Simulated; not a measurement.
# HfGaMo4Se8: a short molecular-dynamics run

Aim: set HfGaMo4Se8 (a defect cell, 14 atoms, not relaxed) in motion for 60 steps of 0.5 fs at constant energy, with velocities drawn for 2000 K, and see how temperature, energy and positions respond.

Program: an electronic-structure code. Level of theory: DFT PBE, plane waves, PAW, scalar-relativistic, no spin polarisation. These are calculated values, not measurements.

### 1 Starting point

The cell holds 14 atoms (GaHfMo4Se8): a = 7.470 Å, b = 7.486 Å, c = 7.472 Å, α = 59.92°, β = 60.01°, γ = 60.01°.

Structure file:

```
Mo Se Ga Hf
1.0
     0.00222    5.27975    5.28482
     5.29756   -0.00259    5.28963
     5.28990    5.27689    0.00508
Mo Se Ga Hf
4 8 1 1
Cartesian
  4.2789 4.2306 4.2555
  4.3152 6.3332 6.3347
  6.2628 6.3254 4.1488
  6.3458 4.2891 6.3896
  6.6841 6.6479 6.6653
  6.7130 3.7801 3.9548
  3.8089 3.8984 6.7461
  3.9607 6.6598 3.9485
  1.3997 1.3936 1.4231
  1.4779 3.8007 3.7805
  3.8089 3.8726 1.3895
  3.8301 1.4913 3.8820
  10.5558 10.5144 10.5505
  6.6456 6.5418 9.3402
```

### 2 Dynamics

Input file input.yaml:

```yaml
crystal:
  lattice:
    - [0.002219, 5.27975, 5.284823]
    - [5.297562, -0.002586, 5.289628]
    - [5.289896, 5.276889, 0.005079]
  atoms:
    - { symbol: Mo, position: [0.399016, 0.405455, 0.402681] }
    - { symbol: Mo, position: [0.791504, 0.406386, 0.408442] }
    - { symbol: Mo, position: [0.3997, 0.384219, 0.798965] }
    - { symbol: Mo, position: [0.411318, 0.796628, 0.401653] }
    - { symbol: Se, position: [0.628711, 0.631319, 0.631065] }
    - { symbol: Se, position: [0.097857, 0.649287, 0.618752] }
    - { symbol: Se, position: [0.647851, 0.62799, 0.090866] }
    - { symbol: Se, position: [0.629962, 0.11646, 0.63183] }
    - { symbol: Se, position: [0.134394, 0.134641, 0.129702] }
    - { symbol: Se, position: [0.578078, 0.137012, 0.141934] }
    - { symbol: Se, position: [0.138151, 0.124079, 0.595718] }
    - { symbol: Se, position: [0.146797, 0.587095, 0.136029] }
    - { symbol: Ga, position: [0.996701, 0.997817, 0.995779] }
    - { symbol: Hf, position: [0.87562, 0.890574, 0.364058] }
kpoints:
  mp_grid: { grid: [3, 3, 3] }
magnetization:
  spin_polarized: false
scf:
  occupations: { method: cold, width: 0.15 }
hamiltonian:
  pseudopotentials: { kind: paw }
  xc: pbe
basis:
  ecutwfc: 420
md:
  timestep: 0.5
  n_steps: 60
  ensemble: nve
  temperature: 2000.0
  initial_velocities: maxwell_boltzmann
  seed: 829350
```

Run with:

```bash
dft run input.yaml --threads 2 --pin off --max-ram 2560MiB --backend cpu --events-out ev --progress --plain --runs-dir out
```

Output, shortened:

```text
Warning: md: disabling space-group detection — thermal motion breaks the input geometry's symmetry, so no spatial operation reduces the k-mesh or symmetrises the density; time reversal is kept, so that k and −k are solved as one point where they differ and the mesh holds both, and exact [...]
Warning: RAYON_NUM_THREADS=2 ignored (pool sized by the plan → 2); use --threads N
[...]
Pseudopotentials: kind: paw
Pseudopotential: Mo, paw, valence charge 14, recommended cutoff 420 eV (normal), Mo.paw
Pseudopotential: Se, paw, valence charge 16, recommended cutoff 420 eV (normal), Se.paw
Pseudopotential: Ga, paw, valence charge 13, recommended cutoff 420 eV (normal), Ga.paw
Pseudopotential: Hf, paw, valence charge 26, recommended cutoff 420 eV (normal), Hf.paw
Functional definition: PBE
[...]
Crystal: 14 atoms, lattice volume = 295.339 Å³
Basis set: ecut = 420 eV, 5791 PW (Γ), exchange–correlation on 100×108×100 points (8 copies of the dense FFT grid, shifted against one another)
Bands: 134, of which v1, the nominal top of the filled ones, is band 112 counted from 1 (111 counted from 0)
Symmetry: 1 space group operations
k-points: 14 of 27 (time reversal used)
[...]
SCF iter   1: F=—  HF=-83085.527861 eV  |F-HF|=—  |Δ(HF+E_count)|=         —  Δρ=8.11e-3  dr2=3.32e-1  ethr=1.77e-3  ⟨swp⟩=5.1  Hψ=6237  notcnv=0
[...]
md step     0: t =     0.00 fs  T =  2000.0 K  F+E_penalty+E_count = -83085.48717771 eV  E_kin = 3.360760 eV  conserved = -83082.12641774 eV  (11 SCF iters)
[...]
md step     1: t =     0.50 fs  T =  2015.0 K  F+E_penalty+E_count = -83085.51231228 eV  E_kin = 3.385890 eV  conserved = -83082.12642257 eV  (7 SCF iters)
[...]
SCF iter   8: F=-83085.538093 eV  HF=-83085.538093 eV  |F-HF|=2.97e-9  |Δ(HF+E_count)|=   1.12e-9  S|Δr|=    0.00e0  Δρ=8.04e-7  dr2=3.64e-9  ethr=6.28e-12  ⟨swp⟩=4.0  Hψ=6519  notcnv=0
```

### 3 The log goes on

The log, continued, shortened:

```text
[...]
md step     2: t =     1.00 fs  T =  2030.3 K  F+E_penalty+E_count = -83085.53809306 eV  E_kin = 3.411665 eV  conserved = -83082.12642784 eV  (8 SCF iters)
[...]
md step    16: t =     8.00 fs  T =  2249.7 K  F+E_penalty+E_count = -83085.90687940 eV  E_kin = 3.780353 eV  conserved = -83082.12652654 eV  (2 SCF iters)
[...]
md step    30: t =    15.00 fs  T =  2349.2 K  F+E_penalty+E_count = -83086.07415174 eV  E_kin = 3.947553 eV  conserved = -83082.12659845 eV  (8 SCF iters)
[...]
md step    44: t =    22.00 fs  T =  2200.2 K  F+E_penalty+E_count = -83085.82381602 eV  E_kin = 3.697223 eV  conserved = -83082.12659270 eV  (3 SCF iters)
[...]
md step    58: t =    29.00 fs  T =  1817.1 K  F+E_penalty+E_count = -83085.17987485 eV  E_kin = 3.053376 eV  conserved = -83082.12649880 eV  (2 SCF iters)
[...]
Free energy (F): -83085.069901 eV
[...]
E sigma→0 (E₀):  -83085.059651 eV
Entropy (-TS):   -0.030749 eV (-2.196 meV/atom)
Fermi energy:    12.980554 eV
[...]
--- Forces (eV/Å), atoms counted from 1 ---
  atom   1  Mo    -1.24159414     1.12319175     0.06794026
  atom   2  Mo    -0.37405739    -1.06945804     0.02630590
  atom   3  Mo    -0.20804876    -1.24599508    -0.21151864
  atom   4  Mo    -1.26217102     4.47079366    -3.23071213
  atom   5  Se     0.08841183     0.18824409     0.02212954
  atom   6  Se     0.21314429     1.85763096     0.26155664
  atom   7  Se     0.56073078     0.76065444    -0.32118635
  atom   8  Se     1.04283348    -0.76027164     0.53066969
[...]
--- MD trajectory: 60 steps, t = 0.0 → 30.0 fs ---
  final state: T = 1751.6 K   F+E_penalty+E_count = -83085.06990080 eV   E_kin = 2.943421 eV
  conserved energy: peak-to-peak 1.892e-4 eV (1.351e-5 eV/atom) over 30.0 fs
```

Wall time 12 min (2 threads of AMD EPYC 9R14 (Zen 4), shared host); peak memory 1.4 GiB.

### 4 The trajectory

One step in 4; energies are changes from step 0; msd is the mean square displacement from the start, the centre of mass held:

| time (fs) | T (K) | potential energy change (meV/atom) | total energy change (meV/atom) | msd Ga (Å²) | msd Mo (Å²) | msd Se (Å²) | msd Hf (Å²) |
| --- | --- | --- | --- | --- | --- | --- | --- |
| 0.0 | 2000 | 0.0 | 0.00 | 0.000 | 0.000 | 0.000 | 0.000 |
| 2.0 | 2062 | -7.4 | 0.00 | 0.000 | 0.000 | 0.000 | 0.000 |
| 4.0 | 2127 | -15.3 | 0.00 | 0.001 | 0.001 | 0.001 | 0.000 |
| 6.0 | 2191 | -23.0 | -0.01 | 0.002 | 0.003 | 0.002 | 0.000 |
| 8.0 | 2250 | -30.0 | -0.01 | 0.005 | 0.005 | 0.004 | 0.000 |
| 10.0 | 2298 | -35.8 | -0.01 | 0.009 | 0.007 | 0.005 | 0.001 |
| 12.0 | 2332 | -39.9 | -0.01 | 0.015 | 0.010 | 0.008 | 0.001 |
| 14.0 | 2348 | -41.8 | -0.01 | 0.022 | 0.014 | 0.011 | 0.001 |
| 16.0 | 2345 | -41.4 | -0.01 | 0.032 | 0.017 | 0.014 | 0.002 |
| 18.0 | 2319 | -38.3 | -0.01 | 0.044 | 0.022 | 0.018 | 0.002 |
| 20.0 | 2270 | -32.5 | -0.01 | 0.058 | 0.026 | 0.022 | 0.003 |
| 22.0 | 2200 | -24.0 | -0.01 | 0.074 | 0.031 | 0.026 | 0.003 |
| 24.0 | 2110 | -13.2 | -0.01 | 0.092 | 0.036 | 0.031 | 0.004 |
| 26.0 | 2002 | -0.3 | -0.01 | 0.112 | 0.040 | 0.036 | 0.004 |
| 28.0 | 1881 | 14.3 | -0.01 | 0.133 | 0.045 | 0.041 | 0.005 |
| 30.0 | 1752 | 29.8 | 0.00 | 0.155 | 0.050 | 0.047 | 0.006 |

time (fs), T (K) and a bar:
```
      0.0       2000 ############
      1.5       2046 ###############
      2.5       2078 ################
      4.0       2127 ###################
      5.0       2160 ####################
      6.5       2207 #######################
      8.0       2250 #########################
      9.0       2275 ##########################
     10.5       2308 ############################
     11.5       2325 #############################
     13.0       2343 ##############################
     14.5       2350 ##############################
     15.5       2348 ##############################
     17.0       2334 #############################
     18.5       2309 ############################
     19.5       2285 ###########################
     21.0       2238 ########################
     22.0       2200 #######################
     23.5       2134 ###################
     25.0       2058 ###############
     26.0       2002 #############
     27.5       1912 ########
     28.5       1849 #####
     30.0       1752
```

Pair distribution over the second half of the run:

```csv
r (Å),g Se–Se,g Mo–Se,g Mo–Mo
0.68,0.00,0.00,0.00
0.84,0.00,0.00,0.00
1.00,0.00,0.00,0.00
1.16,0.00,0.00,0.00
1.32,0.00,0.00,0.00
1.48,0.00,0.00,0.00
1.64,0.00,0.00,0.00
1.80,0.00,0.00,0.00
1.96,0.00,0.00,0.00
2.12,0.00,0.00,0.00
2.28,0.00,0.15,0.00
2.44,0.00,4.29,0.00
2.60,0.00,5.84,0.00
2.76,0.00,3.35,0.00
2.92,0.09,1.39,7.19
```

Main peaks of g(r), and, where a minimum follows, the mean number of second-named atoms round a first-named one up to the next minimum:

```
 pair  peak (Å)  height  minimum (Å)  neighbours
Mo–Se      2.60     5.8            -           -
```

### 5 Positions and forces

Extended XYZ, with forces in eV/Å:

```xyz
14
Lattice="0.002 5.280 5.285 5.298 -0.003 5.290 5.290 5.277 0.005" Properties=species:S:1:pos:R:3:forces:R:3 pbc="T T T" time_fs=4.5 T=2143 dE=-0.2410
Mo    4.296    4.225    4.254   -0.724   -0.090    0.838
Mo    4.311    6.352    6.323   -1.385   -0.981    0.334
Mo    6.269    6.338    4.162    1.621   -1.252    1.247
Mo    6.356    4.233    6.427   -0.965   -0.391   -1.088
Se    6.678    6.638    6.668    1.089    1.036   -0.715
Se    6.717    3.765    3.947    0.228    2.593   -0.124
Se    3.800    3.891    6.744    0.959    0.598   -0.666
Se    3.960    6.677    3.921   -0.663    0.547   -0.932
Se    1.422    1.439    1.433    0.861    0.763    0.739
Se    1.506    3.835    3.768    0.708   -0.705   -0.518
Se    3.787    3.864    1.381    0.234   -0.329    0.520
Se    3.797    1.512    3.895   -0.067    0.560   -0.893
Ga   10.539   10.486   10.556   -3.701   -3.206    3.072
Hf    6.643    6.536    9.332    1.806    0.856   -1.816
14
Lattice="0.002 5.280 5.285 5.298 -0.003 5.290 5.290 5.277 0.005" Properties=species:S:1:pos:R:3:forces:R:3 pbc="T T T" time_fs=8.5 T=2263 dE=-0.4419
Mo    4.311    4.220    4.254   -0.901    0.176    0.775
Mo    4.305    6.367    6.313   -1.375   -1.171    0.315
Mo    6.278    6.346    4.176    1.499   -1.383    1.152
Mo    6.363    4.182    6.458   -0.969    0.333   -1.483
Se    6.675    6.631    6.670    1.005    0.784   -0.725
Se    6.721    3.757    3.941    0.232    2.703    0.000
Se    3.793    3.886    6.740    0.951    0.718   -0.684
Se    3.959    6.694    3.894   -0.387    0.282   -0.720
Se    1.445    1.481    1.444    0.693    0.448    0.533
Se    1.533    3.863    3.756    0.624   -0.849   -0.326
Se    3.768    3.855    1.374    0.309   -0.425    0.635
Se    3.767    1.532    3.905    0.169    0.380   -0.834
Ga   10.515   10.452   10.569   -3.020   -2.376    2.511
Hf    6.642    6.532    9.324    1.170    0.380   -1.149
14
Lattice="0.002 5.280 5.285 5.298 -0.003 5.290 5.290 5.277 0.005" Properties=species:S:1:pos:R:3:forces:R:3 pbc="T T T" time_fs=13.0 T=2343 dE=-0.5760
Mo    4.325    4.215    4.256   -1.072    0.454    0.665
Mo    4.296    6.382    6.302   -1.290   -1.280    0.276
Mo    6.291    6.353    4.194    1.259   -1.457    0.967
Mo    6.370    4.126    6.490   -0.981    1.152   -1.909
Se    6.674    6.625    6.669    0.860    0.552   -0.684
Se    6.727    3.754    3.933    0.233    2.714    0.103
Se    3.788    3.881    6.735    0.918    0.802   -0.671
Se    3.956    6.714    3.862   -0.029    0.000   -0.461
Se    1.471    1.528    1.457    0.511   -0.054    0.334
Se    1.564    3.894    3.741    0.489   -0.982   -0.030
Se    3.748    3.844    1.368    0.325   -0.578    0.804
Se    3.734    1.555    3.914    0.443    0.150   -0.749
Ga   10.481   10.409   10.590   -2.103   -1.380    1.731
Hf    6.642    6.527    9.313    0.437   -0.093   -0.377
14
Lattice="0.002 5.280 5.285 5.298 -0.003 5.290 5.290 5.277 0.005" Properties=species:S:1:pos:R:3:forces:R:3 pbc="T T T" time_fs=17.0 T=2334 dE=-0.5622
Mo    4.336    4.211    4.259   -1.179    0.669    0.545
Mo    4.285    6.393    6.293   -1.144   -1.302    0.229
Mo    6.304    6.357    4.211    0.965   -1.464    0.740
Mo    6.374    4.078    6.516   -1.014    1.899   -2.275
Se    6.675    6.621    6.668    0.694    0.398   -0.595
Se    6.732    3.757    3.926    0.231    2.632    0.167
Se    3.786    3.879    6.729    0.866    0.838   -0.632
Se    3.953    6.731    3.833    0.292   -0.227   -0.218
Se    1.496    1.571    1.470    0.353   -0.663    0.203
Se    1.593    3.919    3.728    0.336   -1.084    0.288
Se    3.730    3.834    1.364    0.273   -0.750    0.995
Se    3.705    1.575    3.920    0.691   -0.064   -0.665
Ga   10.445   10.367   10.612   -1.232   -0.514    0.984
Hf    6.643    6.523    9.302   -0.133   -0.365    0.235
14
Lattice="0.002 5.280 5.285 5.298 -0.003 5.290 5.290 5.277 0.005" Properties=species:S:1:pos:R:3:forces:R:3 pbc="T T T" time_fs=21.5 T=2220 dE=-0.3695
Mo    4.346    4.207    4.263   -1.246    0.867    0.391
Mo    4.271    6.403    6.284   -0.911   -1.262    0.165
Mo    6.321    6.359    4.232    0.574   -1.420    0.432
Mo    6.377    4.027    6.540   -1.081    2.774   -2.661
Se    6.678    6.617    6.664    0.484    0.280   -0.435
Se    6.738    3.766    3.919    0.228    2.444    0.213
Se    3.785    3.879    6.720    0.783    0.842   -0.554
Se    3.951    6.750    3.800    0.618   -0.449    0.057
Se    1.524    1.617    1.484    0.182   -1.538    0.109
Se    1.626    3.944    3.714    0.144   -1.178    0.666
Se    3.711    3.820    1.362    0.144   -0.971    1.251
Se    3.675    1.599    3.926    0.976   -0.301   -0.566
Ga   10.402   10.318   10.640   -0.259    0.387    0.146
Hf    6.643    6.519    9.291   -0.635   -0.477    0.787
14
Lattice="0.002 5.280 5.285 5.298 -0.003 5.290 5.290 5.277 0.005" Properties=species:S:1:pos:R:3:forces:R:3 pbc="T T T" time_fs=25.5 T=2030 dE=-0.0514
Mo    4.353    4.206    4.267   -1.264    1.006    0.243
Mo    4.257    6.410    6.275   -0.666   -1.184    0.100
Mo    6.337    6.358    4.252    0.202   -1.349    0.131
Mo    6.377    3.987    6.557   -1.162    3.581   -2.963
Se    6.681    6.614    6.660    0.293    0.220   -0.242
Se    6.744    3.780    3.913    0.224    2.202    0.239
Se    3.786    3.880    6.711    0.688    0.817   -0.457
Se    3.951    6.766    3.771    0.853   -0.614    0.291
Se    1.550    1.655    1.497    0.045   -2.448    0.067
Se    1.656    3.965    3.703   -0.031   -1.233    0.979
Se    3.694    3.805    1.363   -0.014   -1.171    1.500
Se    3.650    1.619    3.930    1.231   -0.499   -0.478
Ga   10.363   10.276   10.665    0.557    1.101   -0.556
Hf    6.643    6.514    9.282   -0.956   -0.431    1.147
14
Lattice="0.002 5.280 5.285 5.298 -0.003 5.290 5.290 5.277 0.005" Properties=species:S:1:pos:R:3:forces:R:3 pbc="T T T" time_fs=30.0 T=1752 dE=0.4173
Mo    4.358    4.206    4.272   -1.242    1.123    0.068
Mo    4.240    6.415    6.266   -0.374   -1.069    0.026
Mo    6.356    6.354    4.274   -0.208   -1.246   -0.212
Mo    6.375    3.949    6.571   -1.262    4.471   -3.231
Se    6.686    6.612    6.656    0.088    0.188    0.022
Se    6.752    3.800    3.907    0.213    1.858    0.262
Se    3.789    3.884    6.700    0.561    0.761   -0.321
Se    3.952    6.782    3.738    1.043   -0.760    0.531
Se    1.579    1.692    1.512   -0.091   -3.521    0.044
Se    1.689    3.985    3.693   -0.233   -1.256    1.270
Se    3.675    3.787    1.368   -0.191   -1.363    1.762
Se    3.625    1.640    3.933    1.512   -0.699   -0.384
Ga   10.321   10.231   10.692    1.369    1.782   -1.252
Hf    6.642    6.508    9.273   -1.186   -0.268    1.415
```

### 6 What came out

| quantity | value |
| --- | --- |
| length | 60 steps of 0.5 fs |
| temperature, first and last step | 2000 and 1752 K |
| temperature, second half | mean 2132 K, from 1752 to 2349 K |
| potential energy, second half | -16 meV/atom from the start |
| largest change of the total energy | 0.01 meV/atom |
| mean square displacement, second half | Ga 0.083, Mo 0.032, Se 0.028, Hf 0.003 Å² |

**Reading.** The total energy strays from its start by at most 0.01 meV/atom, under 0.1 % of the mean kinetic energy, so a step of 0.5 fs is short enough over this time. The farthest move is 0.39 Å, and the mean nearest distance 2.4 Å: no atom has changed site so far. Averages from a run of 30 fs with 14 atoms are rough.
